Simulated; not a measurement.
# CuW: from a guess to a relaxed structure

Aim: relax a trial structure of CuW and see where it ends.

Method: DFT PBE, scalar-relativistic, plane waves, PAW.

## (1) The system as given

The structure is orthorhombic, space group Cmmm (No. 65). Conventional cell: a = 3.070 Å, b = 4.376 Å, c = 4.271 Å, α = 90.00°, β = 90.00°, γ = 90.00°. Cu (site symmetry mmm) has 4 W at 2.63 Å and 4 Cu at 2.67 Å as nearest neighbours. Around W (site symmetry mmm) lie 4 Cu at 2.63 Å and 4 W at 2.67 Å.

As a file:

```
Cu W
1.0
     1.53482   -2.18797    0.00000
     1.53482    2.18797    0.00000
     0.00000    0.00000    4.27093
Cu W
1 1
Direct
  0.00000 0.00000 0.00000
  0.50000 0.50000 0.50000
```

Recipe of the guess: species swapped into a database cell of ZnCu (Cmmm, No. 65), with W on the Zn sites. Lengths come from tabulated atomic sizes and are only a guess.

## (2) A first look at the guess

Contents of input.yaml:

```yaml
crystal:
  lattice:
    - [1.53482177, -2.18797032, 0.0]
    - [1.53482177, 2.18797032, 0.0]
    - [0.0, 0.0, 4.27092786]
  atoms:
    - { symbol: Cu, position: [0.0, 0.0, 0.0] }
    - { symbol: W, position: [0.5, 0.5, 0.5] }
basis:
  ecutwfc: 420
kpoints:
  mp_grid: { grid: [6, 6, 4] }
hamiltonian:
  xc: pbe
scf:
  occupations: { method: gaussian, width: 0.1 }
  lower_state_search: "off"
output:
  forces: true
  stress: true
  eigenvalues: true
```

Started as:

```bash
> dft run input.yaml --threads 1 --pin off --max-ram 2560MiB --backend cpu --events-out ev --progress --plain --runs-dir out
```

Standard output, shortened:

```text
Warning: RAYON_NUM_THREADS=1 ignored (pool sized by the plan → 1); use --threads N
[...]
Pseudopotentials: kind: paw
Pseudopotential: Cu, paw, valence charge 19, recommended cutoff 420 eV (normal), Cu.paw
Pseudopotential: W, paw, valence charge 14, recommended cutoff 420 eV (normal), W.paw
Functional definition: PBE
[...]
Crystal: 2 atoms, lattice volume = 28.685 Å³
Basis set: ecut = 420 eV, 577 PW (Γ), exchange–correlation on 36×36×60 points (8 copies of the dense FFT grid, shifted against one another)
Bands: 21, of which v1, the nominal top of the filled ones, is band 17 counted from 1 (16 counted from 0)
Symmetry: 8 space group operations
Space group: Cmmm (ITA 65), of the structure as read, at distance tolerance 3.1e-5 Å
k-points: 39 of 144
[...]
SCF iter   1: F=—  HF=-17009.161263 eV  |F-HF|=—  |Δ(HF+E_count)|=         —  Δρ=6.54e-3  dr2=1.18e-2  ethr=1.77e-3  ⟨swp⟩=4.9  Hψ=3116  notcnv=0
[...]
SCF iter   6: F=-17009.158546 eV  HF=-17009.158546 eV  |F-HF|=9.30e-9  |Δ(HF+E_count)|=   1.03e-7  Δρ=1.45e-5  dr2=2.65e-8  ethr=3.03e-10  ⟨swp⟩=6.3  Hψ=3620  notcnv=0
[...]
SCF converged after 6 iterations
Free energy (F): -17009.158546 eV
[...]
E sigma→0 (E₀):  -17009.154794 eV
Entropy (-TS):   -0.007506 eV (-3.753 meV/atom)
Fermi energy:    19.200619 eV
[...]
--- Forces (eV/Å), atoms counted from 1 ---
  atom   1  Cu    -0.00000000     0.00000000     0.00000000
  atom   2  W      0.00000000     0.00000000    -0.00000000
[...]
--- Stress (GPa, compression-positive) ---
        6.804577       0.000000       0.000000
        0.000000     -17.406202      -0.000000
        0.000000      -0.000000       6.319209
  P = ⅓ Tr σ = -1.4275 GPa (-14.275 kbar)
--- Band table (eV; the first three rows and the last of 39) ---
  k-point 0: bands = ["-93.7528", "-54.6821", "-51.2050", "-51.0791", "-51.0104", "-19.0704", "-18.3948", "-18.1518", "9.9712", "13.7667", "15.4890", "15.9630", "16.2474", "16.6381", "17.0501", "17.2186", "19.4247", "21.4995", "22.3417", "22.6226", "27.4832"]
[...]
```

It took 1.6 s on 1 thread of Intel Xeon Platinum 8259CL at 2.50GHz (Skylake/Cascade Lake), shared host; peak memory 0.37 GiB.

From the probe: pressure -1.4 GPa, largest force 0.00 eV/Å, gap on this mesh none (metal). The coarse relaxation is skipped.

## (3) Final relaxation

input.yaml, as its differences from that of step 2:

```diff
@@ -11,3 +11,3 @@
 kpoints:
-  mp_grid: { grid: [6, 6, 4] }
+  mp_grid: { grid: [22, 22, 14] }
 hamiltonian:
@@ -16,3 +16,2 @@
   occupations: { method: gaussian, width: 0.1 }
-  lower_state_search: "off"
 output:
@@ -21 +20,6 @@
   eigenvalues: true
+relax:
+  adjacent_minimum: "off"
+  f_tol: 0.01
+  max_steps: 80
+  cell: { stress_tol: 0.05 }
```

Started as:

```bash
> dft run input.yaml --threads 1 --pin off --max-ram 2560MiB --backend cpu --events-out ev --progress --plain --runs-dir out
```

Standard output:

```text
Warning: RAYON_NUM_THREADS=1 ignored (pool sized by the plan → 1); use --threads N
Engine: dft, x86_64-unknown-linux-gnu
Pseudopotentials: kind: paw
Pseudopotential: Cu, paw, valence charge 19, recommended cutoff 420 eV (normal), Cu.paw
Pseudopotential: W, paw, valence charge 14, recommended cutoff 420 eV (normal), W.paw
Functional definition: PBE
  parameter kappa = 0.804
  parameter beta = 0.06672455060314922
  exchange = pbe_x(kappa = kappa, mu = beta*pi^2/3)
  correlation = pbe_c(beta = beta)
Crystal: 2 atoms, lattice volume = 28.685 Å³
Basis set: ecut = 420 eV, 577 PW (Γ), exchange–correlation on 36×36×60 points (8 copies of the dense FFT grid, shifted against one another)
Bands: 21, of which v1, the nominal top of the filled ones, is band 17 counted from 1 (16 counted from 0)
Symmetry: 8 space group operations
Space group: Cmmm (ITA 65), of the structure as read, at distance tolerance 3.1e-5 Å
k-points: 1064 of 6776
Non-local potential: Cu, projectors of the file, l = 0: 3, l = 1: 2, l = 2: 3, l = 3: 1
Non-local potential: W, projectors of the file, l = 0: 3, l = 1: 2, l = 2: 2, l = 3: 1
PAW form: soft (Blöchl's): semilocal exchange-correlation on the pseudo side does not see the compensation charge
PAW one-centre angular grid: Cu, 590 points (default); XC on 64 Gauss nodes
PAW one-centre angular grid: W, 590 points (default); XC on 64 Gauss nodes
Initial density: superposition of atomic densities (neutral atoms: chi_scale 0, normalization atom), corrected by the library's trained network
Initial wavefunctions: pseudopotential atomic-orbital guess
Functional: x = pbe(κ = 0.804, μ = 0.2195149727645171), c = pbe(β = 0.06672455060314922)
SCF iter   1: F=—  HF=-17009.099836 eV  |F-HF|=—  |Δ(HF+E_count)|=         —  Δρ=7.46e-3  dr2=1.07e-2  ethr=1.77e-3  ⟨swp⟩=4.9  Hψ=85579  notcnv=0
preconditioner: auto → none  [metal: Δε(μ)=0.001 eV  Ē_g=7.364 eV  σ=0.100 eV  W_gap=0.00  n_scr=6 (ndim 8)  ℏωp=28.6 eV  f_vac=0.000  D(μ)=1.56/eV (n_scr^D=18)  sad-step TF]
SCF iter   2: F=—  HF=-17009.098928 eV  |F-HF|=—  |Δ(HF+E_count)|=   9.09e-4  Δρ=3.76e-3  dr2=4.15e-3  ethr=3.26e-5  ⟨swp⟩=2.5  Hψ=41427  notcnv=0
SCF iter   3: F=—  HF=-17009.097836 eV  |F-HF|=—  |Δ(HF+E_count)|=   1.09e-3  Δρ=7.58e-4  dr2=7.87e-5  ethr=1.26e-5  ⟨swp⟩=2.2  Hψ=31877  notcnv=0
SCF iter   4: F=—  HF=-17009.097830 eV  |F-HF|=—  |Δ(HF+E_count)|=   6.07e-6  Δρ=2.23e-4  dr2=5.55e-6  ethr=2.38e-7  ⟨swp⟩=2.1  Hψ=33771  notcnv=0
SCF iter   5: F=—  HF=-17009.097832 eV  |F-HF|=—  |Δ(HF+E_count)|=   1.88e-6  Δρ=4.04e-5  dr2=2.65e-7  ethr=1.68e-8  ⟨swp⟩=2.6  Hψ=33967  notcnv=0
SCF iter   6: F=-17009.097832 eV  HF=-17009.097832 eV  |F-HF|=3.07e-9  |Δ(HF+E_count)|=   2.58e-8  Δρ=5.05e-6  dr2=5.18e-9  ethr=3.03e-10  ⟨swp⟩=5.9  Hψ=95337  notcnv=0
SCF 1 converged in 6 iterations: F = -17009.097832 eV  dr2 = 5.18e-9
relax step   1: F+E_penalty+E_count = -17009.09783188 eV  Δ(F+E_penalty+E_count) = +0.000e0 eV  max|allowed force component| = 7.336e-29 eV/Å  Δτ_max = 0.0000 Å  P = -0.706 GPa  Ω = 28.685 Å³  (6 SCF iters, dr2 threshold 1.00e-7 eV, accepted)
Crystal: 2 atoms, lattice volume = 28.399 Å³
Basis set: ecut = 420 eV, 561 PW (Γ), exchange–correlation on 36×36×60 points (8 copies of the dense FFT grid, shifted against one another)
Initial density: handed on by an earlier stage of this run
Initial wavefunctions: those handed on with the density
iter 1 solved again at ethr=1.02e-5 eV; its pass at ethr=3.10e-3 eV (dr2=3.36e-3 eV) is discarded
SCF iter   1: F=—  HF=-17009.204887 eV  |F-HF|=—  |Δ(HF+E_count)|=         —  Δρ=5.61e-3  dr2=3.40e-3  ethr=1.02e-5  ⟨swp⟩=1.4  Hψ=145758  notcnv=0
preconditioner: auto → none  [metal: Δε(μ)=0.004 eV  Ē_g=7.433 eV  σ=0.100 eV  W_gap=0.02  n_scr=6 (ndim 8)  ℏωp=28.7 eV  f_vac=0.000  D(μ)=1.23/eV (n_scr^D=6)]
SCF iter   2: F=—  HF=-17009.204602 eV  |F-HF|=—  |Δ(HF+E_count)|=   2.85e-4  Δρ=2.70e-3  dr2=7.06e-4  ethr=1.02e-5  ⟨swp⟩=1.0  Hψ=22353  notcnv=0
SCF iter   3: F=—  HF=-17009.204652 eV  |F-HF|=—  |Δ(HF+E_count)|=   4.97e-5  Δρ=5.36e-4  dr2=4.32e-5  ethr=2.14e-6  ⟨swp⟩=2.4  Hψ=32913  notcnv=0
SCF iter   4: F=—  HF=-17009.204630 eV  |F-HF|=—  |Δ(HF+E_count)|=   2.22e-5  Δρ=1.47e-4  dr2=2.80e-6  ethr=1.31e-7  ⟨swp⟩=2.1  Hψ=36989  notcnv=0
iter 5 did not close the SCF: its close was put off for the readings that it lacked (scf_convergence_deferred on its scf_iter line)
SCF iter   5: F=-17009.204630 eV  HF=-17009.204630 eV  |F-HF|=2.98e-8  |Δ(HF+E_count)|=   1.27e-7  Δρ=3.12e-5  dr2=1.02e-7  ethr=8.49e-9  ⟨swp⟩=2.0  Hψ=30366  notcnv=0
SCF iter   6: F=-17009.204630 eV  HF=-17009.204630 eV  |F-HF|=8.51e-10  |Δ(HF+E_count)|=   2.32e-8  Δρ=3.68e-6  dr2=9.68e-10  ethr=3.10e-10  ⟨swp⟩=3.1  Hψ=91414  notcnv=0
SCF 2 converged in 6 iterations: F = -17009.204630 eV  dr2 = 9.68e-10
relax step   2: F+E_penalty+E_count = -17009.20462972 eV  Δ(F+E_penalty+E_count) = -1.068e-1 eV  max|allowed force component| = 1.590e-30 eV/Å  Δτ_max = 0.0000 Å  P = +1.170 GPa  Ω = 28.399 Å³  energy of the carried Pulay correction = +1.240e-4 eV  (6 SCF iters, dr2 threshold 2.00e-7 eV, accepted)
Crystal: 2 atoms, lattice volume = 28.552 Å³
Basis set: ecut = 420 eV, 569 PW (Γ), exchange–correlation on 36×36×60 points (8 copies of the dense FFT grid, shifted against one another)
iter 1 solved again at ethr=6.08e-6 eV; its pass at ethr=3.10e-3 eV (dr2=2.01e-3 eV) is discarded
SCF iter   1: F=—  HF=-17009.230288 eV  |F-HF|=—  |Δ(HF+E_count)|=         —  Δρ=4.37e-3  dr2=2.02e-3  ethr=6.08e-6  ⟨swp⟩=2.0  Hψ=163961  notcnv=0
preconditioner: auto → none  [metal: Δε(μ)=0.010 eV  Ē_g=7.397 eV  σ=0.100 eV  W_gap=0.06  n_scr=6 (ndim 8)  ℏωp=28.7 eV  f_vac=0.000  D(μ)=1.36/eV (n_scr^D=16)]
SCF iter   2: F=—  HF=-17009.230185 eV  |F-HF|=—  |Δ(HF+E_count)|=   1.03e-4  Δρ=2.08e-3  dr2=4.33e-4  ethr=6.08e-6  ⟨swp⟩=1.0  Hψ=22394  notcnv=0
SCF iter   3: F=—  HF=-17009.230235 eV  |F-HF|=—  |Δ(HF+E_count)|=   4.95e-5  Δρ=5.57e-4  dr2=4.61e-5  ethr=1.31e-6  ⟨swp⟩=2.3  Hψ=31273  notcnv=0
SCF iter   4: F=—  HF=-17009.230205 eV  |F-HF|=—  |Δ(HF+E_count)|=   2.99e-5  Δρ=9.26e-5  dr2=1.02e-6  ethr=1.40e-7  ⟨swp⟩=2.6  Hψ=37669  notcnv=0
iter 5 did not close the SCF: its close was put off for the readings that it lacked (scf_convergence_deferred on its scf_iter line)
SCF iter   5: F=-17009.230205 eV  HF=-17009.230205 eV  |F-HF|=7.31e-9  |Δ(HF+E_count)|=   5.15e-8  Δρ=1.75e-5  dr2=2.77e-8  ethr=3.09e-9  ⟨swp⟩=2.0  Hψ=35013  notcnv=0
SCF iter   6: F=-17009.230205 eV  HF=-17009.230205 eV  |F-HF|=2.91e-10  |Δ(HF+E_count)|=   1.30e-8  Δρ=3.42e-6  dr2=1.32e-9  ethr=8.40e-11  ⟨swp⟩=3.4  Hψ=96812  notcnv=0
SCF 3 converged in 6 iterations: F = -17009.230205 eV  dr2 = 1.32e-9
relax step   3: F+E_penalty+E_count = -17009.23020493 eV  Δ(F+E_penalty+E_count) = -2.558e-2 eV  max|allowed force component| = 9.861e-32 eV/Å  Δτ_max = 0.0000 Å  P = -0.659 GPa  Ω = 28.552 Å³  energy of the carried Pulay correction = +5.956e-5 eV  (6 SCF iters, dr2 threshold 2.00e-7 eV, accepted)
[... from here on, the SCF cycles and remarks between the steps are left out ...]
relax step   4: F+E_penalty+E_count = -17009.24831721 eV  Δ(F+E_penalty+E_count) = -1.811e-2 eV  max|allowed force component| = 3.205e-30 eV/Å  Δτ_max = 0.0000 Å  P = +0.680 GPa  Ω = 28.237 Å³  energy of the carried Pulay correction = +2.580e-4 eV  (6 SCF iters, dr2 threshold 2.00e-7 eV, accepted)
relax step   5: F+E_penalty+E_count = -17009.25463789 eV  Δ(F+E_penalty+E_count) = -6.321e-3 eV  max|allowed force component| = 7.889e-31 eV/Å  Δτ_max = 0.0000 Å  P = -0.133 GPa  Ω = 28.187 Å³  energy of the carried Pulay correction = +3.179e-4 eV  (6 SCF iters, dr2 threshold 2.00e-7 eV, accepted)
relax step   6: F+E_penalty+E_count = -17009.25475211 eV  Δ(F+E_penalty+E_count) = -1.142e-4 eV  max|allowed force component| = 1.302e-29 eV/Å  Δτ_max = 0.0000 Å  P = -0.023 GPa  Ω = 28.179 Å³  energy of the carried Pulay correction = +3.218e-4 eV  (6 SCF iters, dr2 threshold 2.00e-7 eV, accepted)
relax step   7: F+E_penalty+E_count = -17009.25480778 eV  Δ(F+E_penalty+E_count) = -5.567e-5 eV  max|allowed force component| = 1.578e-30 eV/Å  Δτ_max = 0.0000 Å  P = +0.023 GPa  Ω = 28.170 Å³  energy of the carried Pulay correction = +3.274e-4 eV  (6 SCF iters, dr2 threshold 1.15e-7 eV, accepted)
relax step   8: F+E_penalty+E_count = -17009.26070817 eV  Δ(F+E_penalty+E_count) = -5.900e-3 eV  max|allowed force component| = 4.733e-30 eV/Å  Δτ_max = 0.0000 Å  P = +0.479 GPa  Ω = 28.170 Å³  stress off target by 1.34e0 GPa  SCF on the basis re-selected at this cell (its energy is not comparable with the rows above)  (6 SCF iters)
relax step   9: F+E_penalty+E_count = -17009.26447470 eV  Δ(F+E_penalty+E_count) = -3.767e-3 eV  max|allowed force component| = 3.254e-30 eV/Å  Δτ_max = 0.0000 Å  P = +0.489 GPa  Ω = 28.135 Å³  energy of the carried Pulay correction = +1.826e-5 eV  (6 SCF iters, dr2 threshold 2.00e-7 eV, accepted)
relax step  10: F+E_penalty+E_count = -17009.26891646 eV  Δ(F+E_penalty+E_count) = -4.442e-3 eV  max|allowed force component| = 1.341e-29 eV/Å  Δτ_max = 0.0000 Å  P = -0.428 GPa  Ω = 28.187 Å³  energy of the carried Pulay correction = -5.070e-6 eV  (6 SCF iters, dr2 threshold 2.00e-7 eV, accepted)
relax step  11: F+E_penalty+E_count = -17009.26923650 eV  Δ(F+E_penalty+E_count) = -3.200e-4 eV  max|allowed force component| = 1.262e-29 eV/Å  Δτ_max = 0.0000 Å  P = +0.006 GPa  Ω = 28.141 Å³  energy of the carried Pulay correction = +1.795e-5 eV  (6 SCF iters, dr2 threshold 2.00e-7 eV, accepted)
relax step  12: F+E_penalty+E_count = -17009.26933573 eV  Δ(F+E_penalty+E_count) = -9.923e-5 eV  max|allowed force component| = 1.262e-29 eV/Å  Δτ_max = 0.0000 Å  P = +0.022 GPa  Ω = 28.141 Å³  stress off target by 6.98e-2 GPa  SCF on the basis re-selected at this cell (its energy is not comparable with the rows above)  (6 SCF iters)
relax step  13: F+E_penalty+E_count = -17009.26935057 eV  Δ(F+E_penalty+E_count) = -1.484e-5 eV  max|allowed force component| = 6.262e-30 eV/Å  Δτ_max = 0.0000 Å  P = +0.002 GPa  Ω = 28.143 Å³  energy of the carried Pulay correction = -1.139e-6 eV  (6 SCF iters, dr2 threshold 1.22e-8 eV, accepted)
iter 1 solved again at ethr=1.40e-8 eV; its pass at ethr=3.10e-3 eV (dr2=4.61e-6 eV) is discarded
SCF iter   1: F=—  HF=-17009.269371 eV  |F-HF|=—  |Δ(HF+E_count)|=         —  Δρ=4.42e-6  dr2=8.89e-10  ethr=1.40e-8  ⟨swp⟩=3.6  Hψ=152804  notcnv=0
SCF iter   2: F=—  HF=-17009.269352 eV  |F-HF|=—  |Δ(HF+E_count)|=   1.91e-5  Δρ=2.26e-6  dr2=3.00e-10  ethr=2.69e-12  ⟨swp⟩=3.0  Hψ=51472  notcnv=0
SCF iter   3: F=—  HF=-17009.269352 eV  |F-HF|=—  |Δ(HF+E_count)|=  1.93e-10  Δρ=8.80e-7  dr2=3.21e-11  ethr=1.00e-12  ⟨swp⟩=2.3  Hψ=30302  notcnv=0
iter 4 did not close the SCF: its close was put off for the readings that it lacked (scf_convergence_deferred on its scf_iter line)
SCF iter   4: F=-17009.269352 eV  HF=-17009.269352 eV  |F-HF|=3.64e-12  |Δ(HF+E_count)|=  5.09e-11  Δρ=1.43e-7  dr2=4.15e-12  ethr=1.00e-12  ⟨swp⟩=1.0  Hψ=22344  notcnv=0
iter 5 did not close the SCF: its close was put off for the readings that it lacked (scf_convergence_deferred on its scf_iter line)
SCF iter   5: F=-17009.269352 eV  HF=-17009.269352 eV  |F-HF|=3.64e-12  |Δ(HF+E_count)|=    0.00e0  Δρ=8.16e-8  dr2=1.07e-12  ethr=1.00e-12  ⟨swp⟩=1.0  Hψ=22344  notcnv=0
iter 6 did not close the SCF: its close was put off for the readings that it lacked (scf_convergence_deferred on its scf_iter line)
SCF iter   6: F=-17009.269352 eV  HF=-17009.269352 eV  |F-HF|=0.00e0  |Δ(HF+E_count)|=  7.28e-12  Δρ=1.89e-8  dr2=6.32e-14  ethr=1.00e-12  ⟨swp⟩=1.0  Hψ=22344  notcnv=0
iter 7 did not close the SCF: its close was put off for the readings that it lacked (scf_convergence_deferred on its scf_iter line)
SCF iter   7: F=-17009.269352 eV  HF=-17009.269352 eV  |F-HF|=0.00e0  |Δ(HF+E_count)|=  7.28e-12  Δρ=6.45e-9  dr2=6.24e-15  ethr=1.00e-12  ⟨swp⟩=1.0  Hψ=22344  notcnv=0
SCF iter   8: F=-17009.269352 eV  HF=-17009.269352 eV  |F-HF|=3.64e-12  |Δ(HF+E_count)|=    0.00e0  Δρ=8.01e-10  dr2=9.10e-17  ethr=1.00e-12  ⟨swp⟩=2.4  Hψ=64995  notcnv=0
SCF 14 converged in 8 iterations: F = -17009.269352 eV  dr2 = 9.10e-17
relax step  14: F+E_penalty+E_count = -17009.26935214 eV  Δ(F+E_penalty+E_count) = -1.564e-6 eV  max|allowed force component| = 6.360e-30 eV/Å  Δτ_max = 0.0000 Å  P = +0.002 GPa  Ω = 28.143 Å³  stress off target by 1.39e-2 GPa  SCF on the basis re-selected at this cell (its energy is not comparable with the rows above)  (8 SCF iters)
basis re-selected at this cell: Δ(F+E_penalty+E_count) = -1.564e-6 eV, ΔP = -0.000 GPa vs the last step (what re-selecting the basis moved, of the pressure what is left beyond the Pulay correction that the steps carried, after the strain that the cell walked since its last selection, with what the two solves' SCF thresholds leave and, on support functions, any second-order correction that the steps lacked; it is no measure of the basis error at this ecutwfc). This SCF's stress stands 1.39e-2 GPa from its target on what of the cell is left free (relax.cell.stress_tol is 5.00e-2 GPa) and its largest allowed force component is 6.36e-30 eV/Å (relax.f_tol is 1.00e-2 eV/Å): within both
SCF converged after 8 iterations
Free energy (F): -17009.269352 eV
Harris-Foulkes:  -17009.269352 eV  (|F-HF|=3.64e-12)
Internal energy: -17009.258542 eV  (E = F + TS)
E sigma→0 (E₀):  -17009.263947 eV
Entropy (-TS):   -0.010810 eV (-5.405 meV/atom)
Fermi energy:    19.570352 eV
--- Per-component energies (eV) ---
  E_band       = -431.524760
  E_kinetic    = 748.604736
  E_local      = -5010.391991  (includes V_loc(G=0)·N_el)
  E_nonlocal   = 385.143711
  E_hartree    = 2183.225378
  E_xc         = -356.681590
  E_vxc        = -354.666992  (∫ρ·V_xc dr)
  E_paw        = -10219.932875  (= ΣΔE_a)
  E_vpaw       = -566.665196  (= ΣTr[D̂ρ^β])
  E_aug_tail   = 0.000217  (compensation charges beyond the density's cutoff)
  E_ewald      = -4739.226128
  E_smearing   = -0.010810  (= −TS)
  E_closure    = 0.000000  (closes the sum)
  Σ components = -17009.269352   (vs F -17009.269352, Δ=0.00e0)
--- Forces (eV/Å), atoms counted from 1 ---
  atom   1  Cu    -0.00000000     0.00000000     0.00000000
  atom   2  W      0.00000000     0.00000000     0.00000000
  max |Σ_I F_I| component: 1.25e-29 eV/Å
--- Stress (GPa, compression-positive) ---
        0.013923       0.000000      -0.000000
        0.000000      -0.008158      -0.000000
       -0.000000      -0.000000      -0.000799
  P = ⅓ Tr σ = 0.0017 GPa (0.017 kbar)
--- Band table (eV; the first three rows and the last of 1064) ---
  k-point 0: bands = ["-93.3894", "-54.2575", "-50.7882", "-50.6995", "-50.6993", "-18.5967", "-17.8932", "-17.8919", "10.2845", "14.1643", "14.9292", "16.6001", "16.6036", "16.8037", "17.2325", "17.9444", "20.7592", "22.7224", "22.7231", "24.5224", "29.5253"]
  k-point 1: bands = ["-93.3894", "-54.2575", "-50.7882", "-50.6995", "-50.6993", "-18.5978", "-17.8932", "-17.8919", "10.3467", "14.1729", "14.9497", "16.6100", "16.6134", "16.7771", "17.2333", "17.8741", "20.6224", "22.6714", "22.6724", "24.5206", "29.7450"]
  k-point 2: bands = ["-93.3894", "-54.2576", "-50.7880", "-50.6995", "-50.6994", "-18.6010", "-17.8932", "-17.8920", "10.5307", "14.1910", "15.0104", "16.6382", "16.6413", "16.6994", "17.2354", "17.6674", "20.2737", "22.5318", "22.5335", "24.5155", "30.3334"]
  k-point 1063: bands = ["-93.3842", "-54.0803", "-50.7819", "-50.7324", "-50.7322", "-18.9288", "-18.9274", "-18.3390", "14.4926", "15.5057", "16.0159", "16.0175", "16.6656", "16.6756", "16.7518", "17.6596", "21.6020", "25.2517", "27.1033", "27.8531", "27.8752"]
--- Relaxed structure (11 steps of the walk, 11 accepted, 3 SCFs on fresh bases) ---
  F+E_penalty+E_count = -17009.26935214 eV   max|allowed force component| = 6.360e-30 eV/Å   (the final SCF, on the basis selected at the relaxed cell)
  cell:  # Å, volume = 28.1432 Å³
    - [1.8727551419483535, -1.8746915073127852, -2.1723445272862906e-32]
    - [1.8727551419483535, 1.8746915073127852, 1.7474362186511677e-32]
    - [-6.448516837695528e-33, 3.8257147823001253e-32, 4.008048248230998]
  atoms:
    - { symbol: Cu, position: [-4.36247123487423e-34, -4.36247123487423e-34, 4.3736539075436864e-35] }
    - { symbol: W, position: [0.5, 0.5, 0.49999999999999994] }
```

Wall time 8.1 min (1 thread of Intel Xeon Platinum 8259CL at 2.50GHz (Skylake/Cascade Lake), shared host); peak memory 0.9 GiB.

Step by step:

| step | energy from step 1 (eV/cell) | largest force component (eV/Å) | pressure (GPa) | volume (Å³) |
| --- | --- | --- | --- | --- |
| 1 | 0.0000 | 0.0000 | -0.71 | 28.68 |
| 2 | -0.1068 | 0.0000 | 1.17 | 28.40 |
| 3 | -0.1324 | 0.0000 | -0.66 | 28.55 |
| 4 | -0.1505 | 0.0000 | 0.68 | 28.24 |
| 5 | -0.1568 | 0.0000 | -0.13 | 28.19 |
| 6 | -0.1569 | 0.0000 | -0.02 | 28.18 |
| 7 | -0.1570 | 0.0000 | 0.02 | 28.17 |
| 8 | -0.1629 | 0.0000 | 0.48 | 28.17 |
| 9 | -0.1666 | 0.0000 | 0.49 | 28.13 |
| 10 | -0.1711 | 0.0000 | -0.43 | 28.19 |
| 11 | -0.1714 | 0.0000 | 0.01 | 28.14 |
| 12 | -0.1715 | 0.0000 | 0.02 | 28.14 |
| 13 | -0.1715 | 0.0000 | 0.00 | 28.14 |
| 14 | -0.1715 | 0.0000 | 0.00 | 28.14 |

Step 1 is the start. Steps 8, 12, 14 each repeat the geometry before them on a plane-wave basis chosen anew, so the energy can jump there without any move.

Lengths and angles in the start's conventional setting:

|  | before | after | change |
| --- | --- | --- | --- |
| a (Å) | 3.070 | 3.746 | +22.0 % |
| b (Å) | 4.376 | 3.749 | -14.3 % |
| c (Å) | 4.271 | 4.008 | -6.2 % |
| volume (Å³/atom) | 14.34 | 14.07 | -1.9 % |
| shortest distance (Å) | 2.630 | 2.650 | +0.8 % |
| space group (0.01 Å) | Cmmm | P4/mmm | changed |

The run keeps the 8 symmetry operations of the start, so it could not have lowered the symmetry.

(Continued in part 2 of 2.)
